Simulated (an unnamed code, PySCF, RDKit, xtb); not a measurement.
# Which structure has the formula CHBrGe?

Given the formula CHBrGe and nothing else, which arrangement of the atoms is the most stable in the gas at 400 K, and what are its properties?

Plan: many cheap relaxations first (GFN2-xTB), then density-functional screening, relaxation at PBE0-D3(BJ)/def2-SVP, vibrations and a final energy. The numbers are computed, not measured.

7 further runs of the same task are left out: 7 set aside as unsound or not needed.

### Step 1. Possible bonding patterns

A program enumerates the bonding patterns with one Lewis structure each (two rings at most, one unusual centre or charged pair), with their diastereomers. O–O, O–halogen and N–halogen bonds and N–N–N chains are not drawn. That gives 5 candidates.

| label | SMILES | spin |
| --- | --- | --- |
| c020 | [Ge]=[CH]Br | singlet |
| c556 | [Ge]=[CH]Br | triplet |
| c557 | [CH]#[Ge][Br] | singlet |
| c874 | [GeH]#[C]Br | singlet |
| c875 | [C+]#[GeH-][Br] | singlet |

Candidates are built by distance geometry, with a force field where one applies, in up to four conformers (letters a to d). 10 starts with atoms placed at random are added, to find patterns that the rules miss.

### Step 2. Search with GFN2-xTB

All 15 starts are relaxed the same way. One of them, c533 (atoms placed at random), in full:

Input file start.xyz:

```xyz
4
c533
C     -0.598610    -0.273280    -0.054350
Br     1.274620     0.394990    -1.103360
Ge    -0.344830     0.289800     1.807220
H     -1.359720     0.950780    -0.032820
```

Started as:

```bash
$ xtb start.xyz --gfn 2 --opt
```

The log of the run, shortened:

```text
* xtb version 6.7.1
[...]
          :  # basis functions                  25          :
[...]
          :  # electrons                        16          :
[...]
          :  Hamiltonian                  GFN2-xTB          :
[...]
          :  net charge                          0          :
          :  unpaired electrons                  0          :
[...]
   *** convergence criteria satisfied after 22 iterations ***
[...]
   *** GEOMETRY OPTIMIZATION CONVERGED AFTER 15 ITERATIONS ***
[...]
   *** convergence criteria satisfied after 3 iterations ***
[...]
         ::                     SUMMARY                     ::
         :::::::::::::::::::::::::::::::::::::::::::::::::::::
         :: total energy              -8.606177660316 Eh    ::
         :: gradient norm              0.000685120860 Eh/a0 ::
         :: HOMO-LUMO gap              2.717925176742 eV    ::
         ::.................................................::
         :: SCC energy                -8.649182422601 Eh    ::
         :: -> isotropic ES           -0.005454026694 Eh    ::
         :: -> anisotropic ES         -0.000400742225 Eh    ::
         :: -> anisotropic XC         -0.003781986451 Eh    ::
         :: -> dispersion             -0.002559772481 Eh    ::
         :: repulsion energy           0.043004762286 Eh    ::
         :: add. restraining           0.000000000000 Eh    ::
         :: total charge               0.000000000000 e     ::
         :::::::::::::::::::::::::::::::::::::::::::::::::::::
[...]
         8        2.0000           -0.3484460              -9.4817 (HOMO)
         9                         -0.2485641              -6.7638 (LUMO)
[...]
     #   Z          covCN         q      C6AA      α(0)
     1   6          2.734    -0.147    31.746     9.225
     2  35          1.664    -0.148   189.143    22.175
     3  32          1.658     0.242   251.477    33.169
     4   1          0.926     0.053     2.288     2.365
[...]
     #   Z sym  total        # sym  WBO       # sym  WBO       # sym  WBO
 ---------------------------------------------------------------------------
     1   6      3.684 --     3      1.881     4      0.943     2      0.860
     2  35      1.360 --     1      0.860     3      0.493
     3  32      2.421 --     1      1.881     2      0.493
     4   1      0.997 --     1      0.943
 ---------------------------------------------------------------------------
[...]
molecular dipole:
                 x           y           z       tot (Debye)
 q only:       -0.188      -0.127       0.882
   full:       -0.538      -0.186       1.511       4.103
molecular quadrupole (traceless):
[...]
          | TOTAL ENERGY               -8.606177660316 Eh   |
          | GRADIENT NORM               0.000685120860 Eh/α |
          | HOMO-LUMO GAP               2.717925176742 eV   |
           -------------------------------------------------
[...]
```

### Step 3. What the search left

15 of the 15 relaxations converged; 10 ended on a minimum already found. 5 distinct structures remain:

| label | start | SMILES after | spin | energy (kcal/mol) | note |
| --- | --- | --- | --- | --- | --- |
| c454 | random and drawn | [CH]1[Ge][Br]1 ‡ | singlet | 0.0 |  |
| c557a | drawn | [CH]#[Ge][Br] | singlet | 15.5 |  |
| c556a | drawn | [Ge][CH][Br] ‡ | triplet | 46.2 |  |
| c875a | drawn | [C]1[GeH][Br]1 ‡ | singlet | 60.0 | bonds changed |
| c072 | random | [Ge][C][BrH] ‡ | singlet | 81.0 |  |

‡ marks the bonded skeleton alone, with all bonds drawn single: no Lewis structure was assigned that passes a check against the bond lengths.

GFN2-xTB has no spin polarisation, so it can't rank spin states and is rough for open shells.

### Step 4. Screening with a density functional

A choice of the minima (the low ones first, few conformers of a pattern, up to a cap) and the lowest that fell apart get a single point at r2SCAN-D4/def2-SVP on the tight-binding geometry, and one at HF/STO-3G for comparison. The lowest singlets are also tried as triplets at the same geometry (label ending in t). The first, c454:

Input file input.yaml:

```yaml
basis:
  gaussian:
    orbitals: def2-SVP
crystal:
  periodic: [false, false, false]
  atoms:
    - {symbol: C, position_ang: [-0.036193, -0.293497, -0.086284]}
    - {symbol: Br, position_ang: [0.023248, 1.522620, 0.771570]}
    - {symbol: Ge, position_ang: [-1.484726, 0.300884, -0.995080]}
    - {symbol: H, position_ang: [0.759311, -0.916347, 0.280224]}
hamiltonian:
  xc: r2scan
  dispersion: d4
scf:
  lower_state_search: "off"
```

Started as:

```bash
$ dft run input.yaml --threads 1 --pin off --max-ram 2610MiB --events-out events.jsonl --progress --plain --runs-dir runs
```

The log of the run, shortened:

```text
Warning: RAYON_NUM_THREADS=1 ignored (pool sized by the plan → 1); use --threads N
Functional definition: r2SCAN
  name "r2SCAN"
[...]
912 factors; their error is unknown
[...]
mean field -127598.32078604 eV, -4689.1517996386 hartree, gradient 4.2e-6 eV, S^2 0.000000; 0 other end points of the search recorded, 0 dependent functions left out
reference -127598.32079309 eV, -4689.1517998979 hartree; 37, 37 occupied and 46, 46 virtual orbitals, 912 factors
Total energy: -127598.34180082 eV, -4689.1525719175 hartree
Checks for a lower state left out: stability, starts, cluster_reference, orbital_swaps, neighbouring_geometries, increment
```

Run time: 2.4 s. Hardware: 1 thread of Arm Neoverse V1, shared host.

Relative energies in kcal/mol, each column from its lowest structure that stays in one piece:

| label | SMILES | spin | GFN2-xTB | HF/STO-3G | r2SCAN-D4/def2-SVP |
| --- | --- | --- | --- | --- | --- |
| c454 | [CH]1[Ge][Br]1 ‡ | singlet | 0.0 | 0.3 | 0.0 |
| c556a | [Ge][CH][Br] ‡ | triplet | 46.2 | 0.0 | 17.4 |
| c557a | [CH]#[Ge][Br] | singlet | 15.5 | 26.0 | 18.8 |
| c557at | [CH]#[Ge][Br] | triplet | – | – | 23.4 |
| c454t | [CH]1[Ge][Br]1 ‡ | triplet | – | – | 46.1 |
| c875a | [C]1[GeH][Br]1 ‡ | singlet | 60.0 | 95.1 | 72.3 |
| c875at | [C]1[GeH][Br]1 ‡ | triplet | – | – | 84.7 |

‡ marks the bonded skeleton alone, with all bonds drawn single: no Lewis structure was assigned that passes a check against the bond lengths.

### Step 5. Refinement at PBE0-D3(BJ)/def2-SVP

3 candidates are relaxed at PBE0-D3(BJ)/def2-SVP (chosen among the lowest in one piece, with other spins of them). The first, c454:

Input file input.yaml:

```yaml
crystal:
  periodic: [false, false, false]
  atoms:
    - {symbol: C, position_ang: [-0.036193, -0.293497, -0.086284]}
    - {symbol: Br, position_ang: [0.023248, 1.522620, 0.771570]}
    - {symbol: Ge, position_ang: [-1.484726, 0.300884, -0.995080]}
    - {symbol: H, position_ang: [0.759311, -0.916347, 0.280224]}
basis:
  gaussian:
    orbitals: def2-SVP
scf:
  lower_state_search: off
hamiltonian:
  xc: {name: PBE0}
  dispersion: d3bj
relax:
  f_tol: 0.003
```

Started as:

```bash
$ dft run input.yaml --threads 1 --pin off --max-ram 2610MiB --events-out events.jsonl --progress --plain --runs-dir runs
```

The log of the run, shortened:

```text
Warning: RAYON_NUM_THREADS=1 ignored (pool sized by the plan → 1); use --threads N
[...]
Functional definition: PBE0
  name "PBE0"
[...]
885 factors; integrals over basis functions are off by at most 2.3e-4 eV
[...]
mean field -127582.80725275 eV, -4688.5816878060 hartree, gradient 3.4e-6 eV, S^2 0.000000; 0 other end points of the search recorded, 0 dependent functions left out
[...]
reference -127582.80727305 eV, -4688.5816885517 hartree; 37, 37 occupied and 46, 46 virtual orbitals, 885 factors
relax step   1: F+E_penalty+E_count = -127582.90075829 eV  Δ(F+E_penalty+E_count) = +0.000e0 eV  max|allowed force component| = 8.603e-1 eV/Å  Δτ_max = 0.0000 Å  (15 SCF iters, accepted)
[...]
relax step   7: F+E_penalty+E_count = -127582.98431353 eV  Δ(F+E_penalty+E_count) = -3.109e-4 eV  max|allowed force component| = 4.654e-3 eV/Å  Δτ_max = 0.0062 Å  (15 SCF iters, accepted)
[...]
relax step   8: F+E_penalty+E_count = -127582.98432018 eV  Δ(F+E_penalty+E_count) = -6.643e-6 eV  max|allowed force component| = 1.554e-3 eV/Å  Δτ_max = 0.0018 Å  (15 SCF iters, accepted)
Total energy: -127582.98434084 eV, -4688.5881956730 hartree
Atom 0 at    -0.061617    -0.156853    -0.045955 Å, force     0.000755    -0.001554    -0.000027 eV/Å
Atom 1 at     0.140042     1.532482     0.869664 Å, force    -0.000333     0.000203    -0.000189 eV/Å
Atom 2 at    -1.505588     0.139695    -1.083529 Å, force     0.001066     0.000088     0.000886 eV/Å
Atom 3 at     0.688803    -0.901664     0.230250 Å, force    -0.001487     0.001262    -0.000671 eV/Å
Dipole moment:    -0.075449    -0.200334    -0.150316 e Å
Checks for a lower state left out: stability, starts, cluster_reference, orbital_swaps, neighbouring_geometries, increment
```

Wall time 21 s (1 thread of Arm Neoverse V1, shared host).

Energy change by step (eV): 0.0000, -0.0381, -0.0635, -0.0715, -0.0816, -0.0832, -0.0836, -0.0836.

After the run. Bond lengths: C1–Br2 1.932 Å, C1–Ge3 1.803 Å, C1–H4 1.093 Å. Angles: Br2–C1–Ge3 102.3°, Br2–C1–H4 113.9°, Ge3–C1–H4 143.9°.

### Step 6. Ranking at PBE0-D3(BJ)/def2-SVP

| label | spin | r2SCAN-D4/def2-SVP (kcal/mol) | PBE0-D3(BJ)/def2-SVP, relaxed (kcal/mol) | time | note |
| --- | --- | --- | --- | --- | --- |
| c454 | singlet | 0.0 | 0.0 | 21 s | rearranged to [Ge][CH][Br] ‡ |
| c556a | triplet | 17.4 | 19.8 | 38 s |  |
| c557a | singlet | 18.8 | 22.8 | 21 s |  |

‡ marks the bonded skeleton alone, with all bonds drawn single: no Lewis structure was assigned that passes a check against the bond lengths.

c454: Bond lengths: C1–Br2 1.932 Å, C1–Ge3 1.803 Å, C1–H4 1.093 Å. Angles: Br2–C1–Ge3 102.3°, Br2–C1–H4 113.9°, Ge3–C1–H4 143.9°.

c556a: Bond lengths: C1–Br2 1.868 Å, C1–Ge3 1.948 Å, C1–H4 1.100 Å. Angles: Br2–C1–Ge3 124.5°, Br2–C1–H4 109.6°, Ge3–C1–H4 125.9°.

c557a: Bond lengths: C1–Ge3 1.738 Å, Br2–Ge3 2.288 Å, C1–H4 1.096 Å. Angles: C1–Ge3–Br2 126.4°, Ge3–C1–H4 137.7°.

### Step 7. Are they minima? Harmonic frequencies

The lowest few in one piece go on as finalists. Harmonic vibrations at PBE0-D3(BJ)/def2-SVP test each finalist and give the zero-point energy and the thermal terms. The first, c454:

Input file input.yaml:

```yaml
basis:
  gaussian:
    orbitals: def2-SVP
crystal:
  periodic: [false, false, false]
  atoms:
    - {symbol: C, position_ang: [-0.061617, -0.156853, -0.045955]}
    - {symbol: Br, position_ang: [0.140042, 1.532482, 0.869664]}
    - {symbol: Ge, position_ang: [-1.505588, 0.139695, -1.083529]}
    - {symbol: H, position_ang: [0.688803, -0.901664, 0.230250]}
hamiltonian:
  xc: pbe0
  dispersion: d3bj
scf:
  lower_state_search: off
phonons: {}
```

Started as:

```bash
$ dft run input.yaml --threads 1 --pin off --max-ram 2610MiB --events-out events.jsonl --progress --plain --runs-dir runs
```

The log of the run, shortened:

```text
Warning: RAYON_NUM_THREADS=1 ignored (pool sized by the plan → 1); use --threads N
[... 2 set-up lines as earlier in the session ...]
[...]
882 factors; integrals over basis functions are off by at most 2.7e-4 eV
[...]
mean field -127582.89068381 eV, -4688.5847538408 hartree, gradient 3.9e-6 eV, S^2 0.000000; 0 other end points of the search recorded, 0 dependent functions left out
[...]
reference -127582.89070449 eV, -4688.5847546008 hartree; 37, 37 occupied and 46, 46 virtual orbitals, 882 factors
[...]
882 factors; integrals over basis functions are off by at most 2.7e-4 eV
mean field -127582.89056450 eV, -4688.5847494561 hartree, gradient 2.8e-6 eV, S^2 0.000000; 0 other end points of the search recorded, 0 dependent functions left out
[...]
reference -127582.89058518 eV, -4688.5847502160 hartree; 37, 37 occupied and 46, 46 virtual orbitals, 882 factors
[...]
882 factors; integrals over basis functions are off by at most 2.7e-4 eV
[...]
mean field -127582.89067094 eV, -4688.5847533677 hartree, gradient 1.8e-6 eV, S^2 0.000000; 0 other end points of the search recorded, 0 dependent functions left out
[...]
reference -127582.89069162 eV, -4688.5847541276 hartree; 37, 37 occupied and 46, 46 virtual orbitals, 882 factors
Total energy: -127582.98433900 eV, -4688.5881956054 hartree
Atom 0 at    -0.061617    -0.156853    -0.045955 Å, force     0.000712    -0.001511    -0.000044 eV/Å
Atom 1 at     0.140042     1.532482     0.869664 Å, force    -0.000330     0.000185    -0.000194 eV/Å
Atom 2 at    -1.505588     0.139695    -1.083529 Å, force     0.001087     0.000079     0.000900 eV/Å
Atom 3 at     0.688803    -0.901664     0.230250 Å, force    -0.001469     0.001247    -0.000662 eV/Å
Dipole moment:    -0.075449    -0.200334    -0.150316 e Å
Vibrations: 71.69 570.64 586.97 812.07 1065.41 3244.94 cm⁻¹, zero-point energy 0.393757 eV
Checks for a lower state left out: stability, starts, cluster_reference, orbital_swaps, neighbouring_geometries, increment
```

Run time: 56 s. Hardware: 1 thread of Arm Neoverse V1, shared host.

### Step 8. Zero-point energy and free-energy terms

At 400 K and 1 atm, ideal gas, rigid rotor and harmonic oscillator:

| label | SMILES | spin | point group | lowest mode (cm⁻¹) | zero-point (kcal/mol) | G − E (kcal/mol) |
| --- | --- | --- | --- | --- | --- | --- |
| c454 | [Ge][CH][Br] ‡ | singlet | Cs | 72 | 9.1 | -17.1 |
| c556a | [Ge][CH][Br] ‡ | triplet | Cs | 145 | 8.9 | -17.8 |
| c557a | [CH]#[Ge][Br] | singlet | Cs | 118 | 8.2 | -17.8 |

‡ marks the bonded skeleton alone, with all bonds drawn single: no Lewis structure was assigned that passes a check against the bond lengths.

### Step 9. Energies at the top level

Single points at CCSD(T)/def2-TZVPP on the refined geometries decide the order.

c454, CCSD(T)/def2-TZVPP:

Input file input.yaml:

```yaml
crystal:
  periodic: [false, false, false]
  atoms:
    - {symbol: C, position_ang: [-0.061617, -0.156853, -0.045955]}
    - {symbol: Br, position_ang: [0.140042, 1.532482, 0.869664]}
    - {symbol: Ge, position_ang: [-1.505588, 0.139695, -1.083529]}
    - {symbol: H, position_ang: [0.688803, -0.901664, 0.230250]}
basis:
  gaussian:
    orbitals: def2-TZVPP
correlation:
  method: ccsd_t
  frozen_orbitals: {C: 1, Ge: 9, Br: 9, H: 0}
```

Started as:

```bash
$ dft run input.yaml --threads 1 --pin off --max-ram 2610MiB --events-out events.jsonl --progress --plain --runs-dir runs
```

The log of the run, shortened:

```text
Warning: RAYON_NUM_THREADS=1 ignored (pool sized by the plan → 1); use --threads N
Functional definition: HF
  name "HF"
[...]
922 factors; integrals over basis functions are off by at most 7.5e-4 eV
[...]
mean field -127517.16001044 eV, -4686.1691961482 hartree, gradient 2.2e-6 eV, S^2 0.000000; 0 other end points of the search recorded, 0 dependent functions left out; unrestricted orbitals would lower it
19 core orbitals not correlated: weight in the atoms' cores, before any rotation towards them, 1.000 or more for the frozen orbitals, at most 0.000 for the correlated occupied ones
reference -127517.16001044 eV, -4686.1691961482 hartree; 18, 18 occupied and 104, 104 virtual orbitals, 922 factors
second order -18.15996903 eV of doubles, -0.00000000 eV of singles
cycle   1  -17.69790161 eV  change    4.6e-1 eV  update   1.1e-1
[...]
cycle  11  -18.36199456 eV  change   -1.1e-5 eV  update   1.0e-5
perturbative correction -0.85843167 eV, -0.0315467819 hartree
Total energy: -127536.38043666 eV, -4686.8755337838 hartree
```

It took 62 s on 1 thread of Arm Neoverse V1, shared host; peak memory 0.82 GiB.

### Step 10. c556a at CCSD(T)/def2-TZVPP

Input file input.yaml:

```yaml
crystal:
  periodic: [false, false, false]
  atoms:
    - {symbol: C, position_ang: [-2.501647, -0.918379, 0.763536]}
    - {symbol: Br, position_ang: [-3.143675, -2.053946, -0.573626]}
    - {symbol: Ge, position_ang: [-3.616505, 0.272559, 1.828613]}
    - {symbol: H, position_ang: [-1.411069, -1.030210, 0.849481]}
basis:
  gaussian:
    orbitals: def2-TZVPP
magnetization:
  spin_polarized: true
  initial_magnetization: 2
correlation:
  method: ccsd_t
  frozen_orbitals: {C: 1, Ge: 9, Br: 9, H: 0}
scf:
  omitted_lower_state_checks: [cluster_reference]
```

Started as:

```bash
$ dft run input.yaml --threads 1 --pin off --max-ram 2610MiB --events-out events.jsonl --progress --plain --runs-dir runs
```

The log of the run, shortened:

```text
Warning: RAYON_NUM_THREADS=1 ignored (pool sized by the plan → 1); use --threads N
[... 2 set-up lines as earlier in the session ...]
[...]
920 factors; integrals over basis functions are off by at most 1.3e-3 eV
[...]
mean field -127517.13180723 eV, -4686.1681596995 hartree, gradient 7.3e-6 eV, S^2 2.036428; 6 other end points of the search recorded, 0 dependent functions left out
19 core orbitals not correlated: weight in the atoms' cores, before any rotation towards them, 1.000 or more for the frozen orbitals, at most 0.000 for the correlated occupied ones
reference -127517.13180723 eV, -4686.1681596995 hartree; 19, 17 occupied and 103, 105 virtual orbitals, 920 factors
second order -16.83560695 eV of doubles, -0.00000000 eV of singles
cycle   1  -16.76154858 eV  change    7.4e-2 eV  update   1.1e-1
[...]
cycle  12  -17.40397052 eV  change   -3.7e-6 eV  update   9.7e-6
perturbative correction -0.71422684 eV, -0.0262473522 hartree
Total energy: -127535.25000459 eV, -4686.8339911714 hartree
Checks for a lower state left out: cluster_reference
```

It took 1.9 min on 1 thread of Arm Neoverse V1, shared host; peak memory 1.4 GiB.

For c454, c557a the log finds that unrestricted Hartree-Fock orbitals lie lower, a sign to watch the closed-shell reference there.

### Step 11. The ranking

Energies in kcal/mol from c454; G adds the thermal terms to the CCSD(T)/def2-TZVPP energy.

| label | SMILES | spin | PBE0-D3(BJ)/def2-SVP | HF/def2-TZVPP | MP2/def2-TZVPP | CCSD(T)/def2-TZVPP | G | share at equilibrium | T1 |
| --- | --- | --- | --- | --- | --- | --- | --- | --- | --- |
| c454 | [Ge][CH][Br] ‡ | singlet | 0.0 | 0.0 | 0.0 | 0.0 | 0.0 | 100.0 % | 0.013 |
| c557a | [CH]#[Ge][Br] | singlet | 22.8 | 22.7 | 23.6 | 14.4 | 13.6 | < 0.1 % | 0.035 |
| c556a | [Ge][CH][Br] ‡ | triplet | 19.8 | 0.7 | 31.2 | 26.1 | 25.3 | < 0.1 % | 0.020 |

‡ marks the bonded skeleton alone, with all bonds drawn single: no Lewis structure was assigned that passes a check against the bond lengths.

Lowest found: c454, `[Ge][CH][Br]` ‡, a singlet of point group Cs. Bond lengths: C1–Br2 1.932 Å, C1–Ge3 1.803 Å, C1–H4 1.093 Å. Angles: Br2–C1–Ge3 102.3°, Br2–C1–H4 113.9°, Ge3–C1–H4 143.9°.

```xyz
4

C    -0.0616   -0.1569   -0.0460
Br    0.1400    1.5325    0.8697
Ge   -1.5056    0.1397   -1.0835
H     0.6888   -0.9017    0.2303
```

‡ marks the bonded skeleton alone, with all bonds drawn single: no Lewis structure was assigned that passes a check against the bond lengths.

### Step 12. Density, orbitals and dipole (PBE0/def2-TZVPD)

Input file input.yaml:

```yaml
crystal:
  periodic: [false, false, false]
  atoms:
    - symbol: C
      position_ang: [-0.061617, -0.156853, -0.045955]
    - symbol: Br
      position_ang: [0.140042, 1.532482, 0.869664]
    - symbol: Ge
      position_ang: [-1.505588, 0.139695, -1.083529]
    - symbol: H
      position_ang: [0.688803, -0.901664, 0.230250]
basis:
  gaussian:
    orbitals: def2-TZVPD
hamiltonian:
  xc: {name: PBE0}
output: {forces: true, orbitals: {seedname: orbitals}}
```

Started as:

```bash
$ dft run input.yaml --threads 1 --pin off --max-ram 2610MiB --events-out events.jsonl --progress --plain --runs-dir runs
```

The log of the run, shortened:

```text
Warning: RAYON_NUM_THREADS=1 ignored (pool sized by the plan → 1); use --threads N
[... 2 set-up lines as earlier in the session ...]
[...]
1123 factors; their error is unknown
[...]
mean field -127599.71202276 eV, -4689.2029266451 hartree, gradient 5.6e-5 eV, S^2 0.000000; 0 other end points of the search recorded, 0 dependent functions left out
[...]
reference -127599.71205183 eV, -4689.2029277135 hartree; 37, 37 occupied and 120, 120 virtual orbitals, 1123 factors
Total energy: -127599.71205183 eV, -4689.2029277135 hartree
Atom 0 at    -0.061617    -0.156853    -0.045955 Å, force     0.150601    -0.255089     0.008453 eV/Å
Atom 1 at     0.140042     1.532482     0.869664 Å, force    -0.035849    -0.051680    -0.052059 eV/Å
Atom 2 at    -1.505588     0.139695    -1.083529 Å, force     0.132366     0.025993     0.118777 eV/Å
Atom 3 at     0.688803    -0.901664     0.230250 Å, force    -0.247118     0.280776    -0.075171 eV/Å
Dipole moment:    -0.102493    -0.217639    -0.179929 e Å
```

It took 8.1 s on 1 thread of Arm Neoverse V1, shared host.

[end of part 1 of 2]
